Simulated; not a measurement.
**PbS: stress in a strained cell**

PbS is deformed so: z strained by +1 % at fixed volume. What stress and forces result, by LAPW, PAW and all-electron datasets made for the crystal?

Method: DFT PBE, scalar-relativistic.

## (1) The structure to begin with

It takes space group Fm-3m (No. 225, cubic). Conventional cell: a = 6.009 Å, b = 6.009 Å, c = 6.009 Å, α = 90.00°, β = 90.00°, γ = 90.00°. Pb (site symmetry m-3m) has 6 S at 3.00 Å as nearest neighbours. S (site symmetry m-3m) is surrounded by 6 Pb at 3.00 Å.

As a file:

```xyz
2
Lattice="0.0000 3.0043 3.0043 3.0043 0.0000 3.0043 3.0043 3.0043 0.0000" Properties=species:S:1:pos:R:3 pbc="T T T"
Pb    0.0000    0.0000    0.0000
S     3.0043    3.0043    3.0043
```

Atoms are numbered in the order of the input: Pb1, S2.

## (2) After the deformation

Space group Fm-3m before, I4/mmm after.

## (3) Full-potential LAPW

input.yaml

```yaml
crystal:
  lattice:
    - [0.0, 2.9893615156, 3.0343138533]
    - [2.9893615156, 0.0, 3.0343138533]
    - [2.9893615156, 2.9893615156, 0.0]
  atoms:
    - { symbol: Pb, position: [0.0, 0.0, 0.0] }
    - { symbol: S, position: [0.5, 0.5, 0.5] }
kpoints:
  mp_grid: { grid: [12, 12, 12] }
scf:
  occupations: { method: fermi_dirac, width: 0.05 }
hamiltonian:
  xc: pbe
  pseudopotentials: { kind: all_electron, lapw: { basis_error: 0.00025 } }
output:
  forces: true
  stress: true
  eigenvalues: true
```

Started as:

```console
dft run input.yaml --threads 1 --pin off --max-ram 2048MiB --backend cpu --events-out ev --progress --plain --runs-dir out
```

Output, shortened:

```text
LAPW: plane waves up to 7.305 Å⁻¹, error target 2.5e-4 eV per atom; small_component_spin mean_spin; S in spheres of 1.323 Å, 14 of its electrons in bands, Dirac shells []; Pb in spheres of 1.666 Å, 36 of its electrons in bands, Dirac shells []
[...]
Pseudopotentials: kind: all_electron
Pseudopotential: Pb, LAPW, valence charge 36, Koelling and Harmon's equation, gaussian nucleus
Pseudopotential: S, LAPW, valence charge 14, Koelling and Harmon's equation, gaussian nucleus
Functional definition: PBE
[...]
Crystal: 2 atoms, lattice volume = 54.231 Å³
Basis set: ecut = 203.33196094090783 eV, 339 PW (Γ), exchange–correlation at level 2
Bands: 30, of which v1, the nominal top of the filled ones, is band 25 counted from 1 (24 counted from 0)
Symmetry: 16 space group operations
Space group: I4/mmm (ITA 139), of the structure as read, at distance tolerance 3.8e-5 Å
k-points: 163 of 1728
[...]
SCF iter   1: F=—  HF=-578930.883433 eV  |F-HF|=—  |Δ(HF+E_count)|=         —  Δρ=3.41e-2  dr2=1.47e0  ethr=2.95e-3  ⟨swp⟩=2.0  Hψ=30427  notcnv=0
[...]
the basis was enlarged: its passes take 210.0 KiB over the memory plan, 1 of 1 planned eigensolver slots
[...]
SCF iter   8: F=-578930.364900 eV  HF=-578930.364900 eV  |F-HF|=8.03e-9  |Δ(HF+E_count)|=   7.75e-8  Δρ=2.12e-6  dr2=2.59e-9  ethr=7.23e-10  ⟨swp⟩=2.7  Hψ=14703  notcnv=0
[...]
SCF converged after 8 iterations
Free energy (F): -578930.364900 eV
[...]
E sigma→0 (E₀):  -578930.364889 eV
Entropy (-TS):   -0.000022 eV (-0.011 meV/atom)
Fermi energy:    10.999502 eV
[...]
--- Forces (eV/Å), atoms counted from 1 ---
  atom   1  Pb     0.00000000     0.00000000    -0.00000000
  atom   2  S     -0.00000000     0.00000000     0.00000000
[...]
--- Stress (GPa, compression-positive) ---
        0.572944       0.000000       0.000000
        0.000000       0.572944      -0.000000
        0.000000      -0.000000      -0.993889
  P = ⅓ Tr σ = 0.0507 GPa (0.507 kbar)
--- Band table (eV; the first three rows and the last of 163) ---
[...]
```

It took 28 s on 1 thread, shared host.

Read from it: pressure 0.05 GPa; gap on the k mesh 0.49 eV.

## (4) PAW with frozen cores

Changes to input.yaml since step 3:

```diff
@@ -14,3 +14,3 @@
   xc: pbe
-  pseudopotentials: { kind: all_electron, lapw: { basis_error: 0.00025 } }
+  pseudopotentials: { kind: paw }
 output:
@@ -19 +19,2 @@
   eigenvalues: true
+  efg: { contact_densities: true }
```

Started as:

```console
dft run input.yaml --threads 1 --pin off --max-ram 2048MiB --backend cpu --events-out ev --progress --plain --runs-dir out
```

Output, shortened:

```text
Pb: output.efg is read without spin–orbit coupling, which moves field gradients at and beside such atoms by some per cent and up to a factor of two; PAW files take it under magnetization.noncollinear and magnetization.spin_orbit
[...]
Pseudopotentials: kind: paw
Pseudopotential: Pb, paw, valence charge 14, recommended cutoff 420 eV (normal)
Pseudopotential: S, paw, valence charge 6, recommended cutoff 420 eV (normal)
Functional definition: PBE
[...]
Crystal: 2 atoms, lattice volume = 54.231 Å³
Basis set: ecut = 420 eV, 1055 PW (Γ), exchange–correlation on 60×60×60 points (8 copies of the dense FFT grid, shifted against one another)
Bands: 14, of which v1, the nominal top of the filled ones, is band 10 counted from 1 (9 counted from 0)
Symmetry: 16 space group operations
Space group: I4/mmm (ITA 139), of the structure as read, at distance tolerance 3.8e-5 Å
k-points: 163 of 1728
[...]
--- Forces (eV/Å), atoms counted from 1 ---
  atom   1  Pb     0.00000000    -0.00000000     0.00000000
  atom   2  S     -0.00000000     0.00000000    -0.00000000
[...]
--- Stress (GPa, compression-positive) ---
        0.565410       0.000000       0.000000
        0.000000       0.565410       0.000000
        0.000000       0.000000      -1.002055
  P = ⅓ Tr σ = 0.0429 GPa (0.429 kbar)
--- PAW observables at the nuclei: V_zz in 10²¹ V/m², potentials from the cell's mean, atoms counted from 1 ---
  atom   1  Pb V_zz =    +4.518959   η = 0.0000   by run symmetry: allowed
            electrostatic potential = -17477.483769 V   contact ρ = 16532738.845513 e/Å³
  atom   2  S  V_zz =    +0.136736   η = 0.0000   by run symmetry: allowed
            electrostatic potential = -1636.051026 V   contact ρ = 19770.043838 e/Å³
--- Band table (eV; the first three rows and the last of 163) ---
  k-point 0: bands = ["-8.9227", "-8.9227", "-8.9187", "-8.9101", "-8.8994", "-5.4051", "1.7572", "5.8269", "5.8269", "5.9433", "12.7390", "13.0598", "13.0598", "14.5907"]
[...]
```

Wall time 4.7 s (1 thread, shared host).

In short: pressure 0.04 GPa; gap on the k mesh 0.49 eV; Vzz Pb1 4.52 (η = 0.00), S2 0.14 (η = 0.00) (10²¹ V/m²).

## (5) Datasets made for this crystal

Changes to input.yaml since step 4:

```diff
@@ -14,3 +14,3 @@
   xc: pbe
-  pseudopotentials: { kind: paw }
+  pseudopotentials: { kind: all_electron, datasets: crystal }
 output:
```

Started as:

```console
dft run input.yaml --threads 1 --pin off --max-ram 2048MiB --backend cpu --events-out ev --progress --plain --runs-dir out
```

Output, shortened:

```text
[...]
Pb: output.efg is read without spin–orbit coupling, which moves field gradients at and beside such atoms by some per cent and up to a factor of two; PAW files take it under magnetization.noncollinear and magnetization.spin_orbit
[...]
Pseudopotentials: kind: all_electron
Pseudopotential: Pb, paw, valence charge 14, recommended cutoff 260 eV (normal), Koelling and Harmon's equation, gaussian nucleus
Pseudopotential: S, paw, valence charge 6, recommended cutoff 260 eV (normal), Koelling and Harmon's equation, gaussian nucleus
Functional definition: PBE
[...]
Crystal: 2 atoms, lattice volume = 54.231 Å³
Basis set: ecut = 260 eV, 531 PW (Γ), exchange–correlation on 48×48×48 points (8 copies of the dense FFT grid, shifted against one another)
Bands: 14, of which v1, the nominal top of the filled ones, is band 10 counted from 1 (9 counted from 0)
Symmetry: 16 space group operations
[...]
--- Forces (eV/Å), atoms counted from 1 ---
  atom   1  Pb     0.00000000     0.00000000     0.00000000
  atom   2  S     -0.00000000     0.00000000     0.00000000
[...]
--- Stress (GPa, compression-positive) ---
        0.573097       0.000000       0.000000
        0.000000       0.573097       0.000000
        0.000000       0.000000      -0.993777
  P = ⅓ Tr σ = 0.0508 GPa (0.508 kbar)
--- PAW observables at the nuclei: V_zz in 10²¹ V/m², potentials from the cell's mean, atoms counted from 1 ---
  atom   1  Pb V_zz =    +4.622236   η = 0.0000   by run symmetry: allowed
            electrostatic potential = -17477.400791 V   contact ρ = 16521576.283283 e/Å³
  atom   2  S  V_zz =    +0.136295   η = 0.0000   by run symmetry: allowed
            electrostatic potential = -1635.959933 V   contact ρ = 19788.149035 e/Å³
--- Band table (eV; the first three rows and the last of 163) ---
  k-point 0: bands = ["-5.9923", "-5.9923", "-5.9892", "-5.9797", "-5.9703", "-2.4713", "4.6911", "8.7600", "8.7600", "8.8766", "15.6724", "15.9928"]
[...]
```

It took 9.2 s on 1 thread, shared host.

Result: pressure 0.05 GPa; gap on the k mesh 0.49 eV; Vzz Pb1 4.62 (η = 0.00), S2 0.14 (η = 0.00) (10²¹ V/m²).

## (6) Side by side

Stress (GPa, compression positive):

| method | xx | yy | zz | yz | xz | xy |
| --- | --- | --- | --- | --- | --- | --- |
| LAPW | 0.57 | 0.57 | -0.99 | 0.00 | 0.00 | 0.00 |
| PAW | 0.57 | 0.57 | -1.00 | 0.00 | 0.00 | 0.00 |
| crystal datasets | 0.57 | 0.57 | -0.99 | 0.00 | 0.00 | 0.00 |

| method | pressure (GPa) | gap on the k mesh (eV) | Vzz Pb1 (10²¹ V/m²) | Vzz S2 (10²¹ V/m²) | SCF cycles, all passes | time |
| --- | --- | --- | --- | --- | --- | --- |
| LAPW | 0.05 | 0.49 | – | – | 8 | 28 s |
| PAW | 0.04 | 0.49 | 4.52 | 0.14 | 6 | 4.7 s |
| crystal datasets | 0.05 | 0.49 | 4.62 | 0.14 | 7 | 9.2 s |

## (7) Outcome

```
                                 quantity                                           value
                                 pressure  LAPW 0.05, PAW 0.04, crystal datasets 0.05 GPa
largest shear or deviatoric stress (LAPW)                                        1.04 GPa
```

In words: The largest part of the stress beyond the pressure is 1.04 GPa in size, in the zz component; the atoms are carried along and not relaxed. No run of the undeformed cell stands beside it, so the pressure holds what the given cell had before the change. PAW: stress within 0.01 GPa of LAPW. Crystal datasets: stress within 0.01 GPa of LAPW. Spin-orbit coupling is left out, though the cell holds Pb; in elements this heavy it can shift bands and gaps by tenths of an eV.
